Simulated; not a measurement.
# AgCl (NiAs type): Wannier inputs, tried as typed

Which of these Wannier inputs for AgCl (NiAs type) end well? Each is run as it stands.

Computed with an electronic-structure code (plane waves, PAW; the settings change from run to run, as each input shows, unless a step's input says otherwise).

**1. The starting structure**

Symmetry: P6_3/mmc, No. 194, hexagonal system. Conventional cell: a = 4.005 Å, b = 4.005 Å, c = 6.201 Å, α = 90.00°, β = 90.00°, γ = 120.00°. Ag (site symmetry -3m) is surrounded by 6 Cl at 2.78 Å and 2 Ag at 3.10 Å. Cl (site symmetry -6m2) is surrounded by 6 Ag at 2.78 Å.

Coordinates:

```
Ag Cl
1.0
     4.00486    0.00000    0.00000
    -2.00243    3.46831    0.00000
     0.00000    0.00000    6.20104
Ag Cl
2 2
Direct
  0.00000 0.00000 0.00000
  0.00000 0.00000 0.50000
  0.33333 0.66667 0.25000
  0.66667 0.33333 0.75000
```

The cell was relaxed beforehand with r2SCAN; those runs aren't shown.

**2. Try 1**

input.yaml

```yaml
crystal:
  lattice:
    - [4.0048623957, 0.0, 0.0]
    - [-2.0024311978, 3.4683125733, 0.0]
    - [0.0, 0.0, 6.2010352789]
  atoms:
    - { symbol: Ag, position: [0.0, 0.0, 0.0] }
    - { symbol: Ag, position: [0.0, 0.0, 0.5] }
    - { symbol: Cl, position: [0.3333333333, 0.6666666667, 0.25] }
    - { symbol: Cl, position: [0.6666666667, 0.3333333333, 0.75] }
kpoints:
  mp_grid: { grid: [6, 6, 4] }
  band_path:
    path:
      - [[0.0, 0.0, 0.0], [0.5, -2.5921419803e-17, 0.0], [0.3333333333333, 0.3333333333333, 0.0], [0.0, 0.0, 0.0], [0.0, 0.0, 0.5], [0.5, -2.5921419803e-17, 0.5], [0.3333333333333, 0.3333333333333, 0.5], [0.0, 0.0, 0.5]]
      - [[0.5, -2.5921419803e-17, 0.5], [0.5, -2.5921419803e-17, 0.0]]
      - [[0.3333333333333, 0.3333333333333, 0.5], [0.3333333333333, 0.3333333333333, 0.0]]
    npoints: 10
hamiltonian:
  xc: r2scan
scf:
  occupations: { method: fixed }
  n_extra_bands: 16
output:
  forces: false
  stress: false
  eigenvalues: true
  wannier:
    kmesh: [6, 6, 4]
    projections: [{ species: Ag, l: d, shell: 4 }, { species: Cl, l: p, shell: 3 }]
    minimise: true
    write_hr: true
    conv_tol: 1.0e-08
    max_iter: 3000
    disentanglement: { window: [-2.48, 18.0], frozen_window: [1.52, 10.0] }
  write_density: true
  write_potential: true
  elf: true
  volumetric_format: npy
```

The run is started by

```sh
dft run input.yaml --threads 4 --pin off --max-ram 3686MiB --backend cpu --events-out ev --progress --plain --runs-dir out
```

The program printed:

```text
Warning: RAYON_NUM_THREADS=4 ignored (pool sized by the plan → 4); use --threads N
scf.n_extra_bands = 16 over 26 filled bands (N_el = 52.0): the run solves 42 bands
Engine: dft, aarch64-unknown-linux-gnu
Pseudopotentials: kind: paw
Pseudopotential: Ag, paw, valence charge 19, recommended cutoff 500 eV (meta_gga), Ag.paw
Pseudopotential: Cl, paw, valence charge 7, recommended cutoff 500 eV (meta_gga), Cl.paw
Functional definition: r2SCAN
  parameter k0 = 0.174
  parameter k1 = 0.065
  parameter a1 = 4.9479
  exchange = r2scan_x(k0 = k0, k1 = k1, a1 = a1)
  correlation = r2scan_c
Crystal: 4 atoms, lattice volume = 86.133 Å³
Basis set: ecut = 500 eV, 2213 PW (Γ), exchange–correlation on 120×120×192 points (64 copies of the dense FFT grid, shifted against one another)
Bands: 42, of which v1, the nominal top of the filled ones, is band 26 counted from 1 (25 counted from 0)
Symmetry: 24 space group operations
Space group: P63/mmc (ITA 194), of the structure as read, at distance tolerance 4.4e-5 Å
k-points: 21 of 144
Non-local potential: Ag, projectors of the file, l = 0: 3, l = 1: 2, l = 2: 2, l = 3: 1
Non-local potential: Cl, projectors of the file, l = 0: 2, l = 1: 2, l = 2: 2
PAW form: soft (Blöchl's): semilocal exchange-correlation on the pseudo side does not see the compensation charge
PAW frozen core: Ag, regenerated for the run's functional (the file was generated under x = pbe(κ = 0.804, μ = 0.2195149727645171), c = pbe(β = 0.06672455060314922))
PAW frozen core: Cl, regenerated for the run's functional (the file was generated under x = pbe(κ = 0.804, μ = 0.2195149727645171), c = pbe(β = 0.06672455060314922))
PAW one-centre angular grid: Ag, 590 points (default); XC on 160 Gauss nodes
PAW one-centre angular grid: Cl, 302 points (default); XC on 160 Gauss nodes
Initial density: superposition of atomic densities (neutral atoms: chi_scale 0, normalization atom), corrected by the library's trained network
Initial wavefunctions: pseudopotential atomic-orbital guess
Functional: x = r2scan, c = r2scan; τ floored in thin density (d = 2e-4 eV/Å³)
SCF iter   1: F=—  HF=-17377.466356 eV  |F-HF|=—  |Δ(HF+E_count)|=         —  Δρ=8.11e-3  dr2=4.41e-2  dr2_τ=1.03e-2  ethr=1.77e-3  ⟨swp⟩=5.0  Hψ=2991  notcnv=0  defer=293
preconditioner: auto → Resta (q_TF=auto, 2.508 Å⁻¹)  ε∞=3.4  [insulator: Δε(μ)=1.520 eV  Ē_g=15.404 eV  n_scr=22 (ndim 8)  ℏωp=24.0 eV  f_vac=0.063  ε∞_Penn≈3.4]
SCF iter   2: F=—  HF=-17377.465681 eV  |F-HF|=—  |Δ(HF+E_count)|=   6.74e-4  Δρ=3.96e-3  dr2=5.61e-3  dr2_τ=1.36e-3  ethr=8.48e-5  ⟨swp⟩=2.2  Hψ=1302  notcnv=0  defer=294
SCF iter   3: F=—  HF=-17377.466363 eV  |F-HF|=—  |Δ(HF+E_count)|=   6.82e-4  Δρ=1.49e-3  dr2=1.01e-3  dr2_τ=7.38e-5  ethr=1.08e-5  ⟨swp⟩=2.0  Hψ=747  notcnv=0  defer=294
SCF iter   4: F=—  HF=-17377.466459 eV  |F-HF|=—  |Δ(HF+E_count)|=   9.55e-5  Δρ=1.59e-4  dr2=1.36e-5  dr2_τ=1.96e-6  ethr=1.95e-6  ⟨swp⟩=2.8  Hψ=1109  notcnv=0  defer=294
SCF iter   5: F=—  HF=-17377.466485 eV  |F-HF|=—  |Δ(HF+E_count)|=   2.62e-5  Δρ=3.29e-5  dr2=8.32e-7  dr2_τ=1.39e-7  ethr=2.62e-8  ⟨swp⟩=2.0  Hψ=1043  notcnv=0  defer=192
SCF iter   6: F=-17377.466486 eV  HF=-17377.466486 eV  |F-HF|=1.12e-8  |Δ(HF+E_count)|=   5.60e-7  Δρ=7.07e-6  dr2=3.00e-8  dr2_τ=3.24e-9  ethr=1.92e-10  ⟨swp⟩=11.3  Hψ=4814  notcnv=0
SCF 1 converged in 6 iterations: F = -17377.466486 eV  dr2 = 3.00e-8
NSCF: frozen V_eff on 93 k-points
NSCF: frozen V_eff on 25 k-points
the Wannier pass solved 25 of the 144 points of its mesh, and has the states at the others by symmetry: states obtained by the crystal's operations at points that were solved too leave a residual of 6.29e-13 eV (read by the count's bands and the next), within 5.56e-6 eV
SCF converged after 6 iterations
Free energy (F): -17377.466486 eV
Harris-Foulkes:  -17377.466486 eV  (|F-HF|=1.12e-8)
Internal energy: -17377.466486 eV  (E = F + TS)
E sigma→0 (E₀):  -17377.466486 eV
Fermi energy:    7.517894 eV
--- Per-component energies (eV) ---
  E_band       = -776.252528
  E_kinetic    = 1378.947124
  E_local      = -6617.694119  (includes V_loc(G=0)·N_el)
  E_nonlocal   = 228.234243
  E_hartree    = 2914.225170
  E_xc         = -560.940680
  E_vxc        = -788.319969  (∫ρ·V_xc dr)
  E_paw        = -9185.475826  (= ΣΔE_a)
  E_vpaw       = -856.859879  (= ΣTr[D̂ρ^β])
  E_aug_tail   = 0.000163  (compensation charges beyond the density's cutoff)
  E_vtau       = 50.998612  (kinetic-family band-sum trace: ∫τ·v_τ [+ j·A + Jᵃ·Aᵃ] dr)
  E_ewald      = -5533.471126
  E_core_change = -1.291435  (= ΣΔE_core)
  E_smearing   = -0.000000  (= −TS)
  E_closure    = 0.000000  (closes the sum)
  Σ components = -17377.466486   (vs F -17377.466486, Δ=0.00e0)
--- Band table (eV; the first three rows and the last of 21) ---
  k-point 0: bands = ["-84.5629", "-84.5609", "-47.2968", "-47.2592", "-47.2325", "-47.2325", "-47.2294", "-47.2294", "-8.0716", "-7.5938", "2.4866", "3.2222", "3.2222", "4.3679", "5.0049", "5.0049", "5.1752", "5.1752", "5.1813", "5.1813", "5.4205", "5.6156", "5.6156", "6.4286", "7.5179", "7.5179", "8.9984", "12.1480", "15.3529", "15.9807", "15.9807", "19.1479", "19.1560", "19.1560", "19.5108", "19.5108", "19.9712", "20.2241", "20.2241", "21.5855", "21.6068", "25.8226"]
  k-point 1: bands = ["-84.5626", "-84.5612", "-47.2913", "-47.2647", "-47.2320", "-47.2320", "-47.2299", "-47.2299", "-8.0065", "-7.6691", "2.7720", "3.3648", "3.3648", "4.3036", "4.4167", "4.4167", "5.0734", "5.0734", "5.1178", "5.4142", "5.4142", "6.1058", "6.1058", "6.1098", "7.3387", "7.3387", "9.7011", "11.9295", "15.4084", "16.1712", "16.1712", "17.8179", "17.8179", "17.9248", "20.6448", "20.6448", "20.6528", "20.8904", "21.1323", "21.1323", "24.1034", "24.4707"]
  k-point 2: bands = ["-84.5619", "-84.5619", "-47.2780", "-47.2780", "-47.2310", "-47.2310", "-47.2310", "-47.2310", "-7.8428", "-7.8428", "3.5268", "3.5268", "3.7782", "3.7782", "3.7782", "3.7782", "5.2439", "5.2439", "5.2439", "5.2439", "5.4598", "5.4598", "6.8329", "6.8329", "6.8329", "6.8329", "10.9907", "10.9907", "16.2632", "16.2632", "16.7687", "16.7687", "16.7687", "16.7687", "21.1540", "21.1540", "21.6517", "21.6517", "21.6517", "21.6517", "24.3818", "24.3818"]
  k-point 20: bands = ["-84.5618", "-84.5618", "-47.2778", "-47.2778", "-47.2321", "-47.2321", "-47.2320", "-47.2320", "-7.6182", "-7.6182", "3.1200", "3.1200", "3.4275", "3.4275", "3.6402", "3.6402", "5.2905", "5.2905", "5.3412", "5.3412", "5.5575", "5.5575", "5.7985", "5.7985", "7.4287", "7.4287", "12.6417", "12.6417", "14.1545", "14.1545", "16.5517", "16.5517", "17.4996", "17.4996", "20.4372", "20.4372", "21.4383", "21.4383", "24.3759", "24.3759", "24.8269", "24.8269"]
WARN: one of the run's output files is refused, and neither it nor the files that depend on it are written in full: <dir> frozen window holds 17 > num_wann = 16 bands at ik = 0 (ik counts from 0, the k-points of the .win, .mmn and .eig files from 1)
Error: frozen window holds 17 > num_wann = 16 bands at ik = 0 (ik counts from 0, the k-points of the .win, .mmn and .eig files from 1)
```

It took 8 s on 4 threads of Arm Neoverse V2, shared host; peak memory 0.65 GiB.

Diagnosis: It ended in an error. The frozen window holds more states than there are functions. Cure: project on all shells that make up the frozen bands, or narrow the frozen window.

**3. Try 2**

Edit input.yaml of step 2 so:

```diff
@@ -19,6 +19,6 @@
 hamiltonian:
-  xc: r2scan
+  xc: pbe
 scf:
   occupations: { method: fixed }
-  n_extra_bands: 16
+  n_extra_bands: 8
 output:
@@ -29,3 +29,3 @@
     kmesh: [6, 6, 4]
-    projections: [{ species: Ag, l: d, shell: 4 }, { species: Cl, l: p, shell: 3 }]
+    projections: [{ species: Cl, l: s, shell: 3 }, { species: Cl, l: p, shell: 3 }]
     minimise: true
@@ -33,7 +33,3 @@
     conv_tol: 1.0e-08
-    max_iter: 3000
-    disentanglement: { window: [-2.48, 18.0], frozen_window: [1.52, 10.0] }
-  write_density: true
-  write_potential: true
-  elf: true
-  volumetric_format: npy
+    max_iter: 1000
+    disentanglement: { window: [-0.17, 12.74], frozen_window: [-4.17, 16.74] }
```

The run is started by

```sh
dft run input.yaml --threads 4 --pin off --max-ram 3686MiB --backend cpu --events-out ev --progress --plain --runs-dir out
```

The program printed:

```text
Error: invalid value for `output.wannier.disentanglement.frozen_window`: [-4.17, 16.74] eV must nest inside the outer window [-0.17, 12.74] eV
```

It took 0.04 s on 4 threads of Arm Neoverse V2, shared host; peak memory 0.071 GiB.

**Diagnosis.** The program refused the input. The frozen window reaches beyond the outer window. Fix: keep the frozen window inside the outer one.

**4. How the runs ended**

| try | settings | ended | fault | time |
| --- | --- | --- | --- | --- |
| 1 | r2SCAN, 16 functions, 6×6×4, window -2.48 to 18 eV, frozen 1.52 to 10 eV | stopped by an error | the frozen window holds more states than there are functions | 8 s |
| 2 | PBE, 8 functions, 6×6×4, window -0.17 to 12.74 eV, frozen -4.17 to 16.74 eV | refused | the frozen window reaches beyond the outer window | 0.04 s |

1 stopped by an error, 1 refused. No run passed without a fault or warning, so no result is quoted.
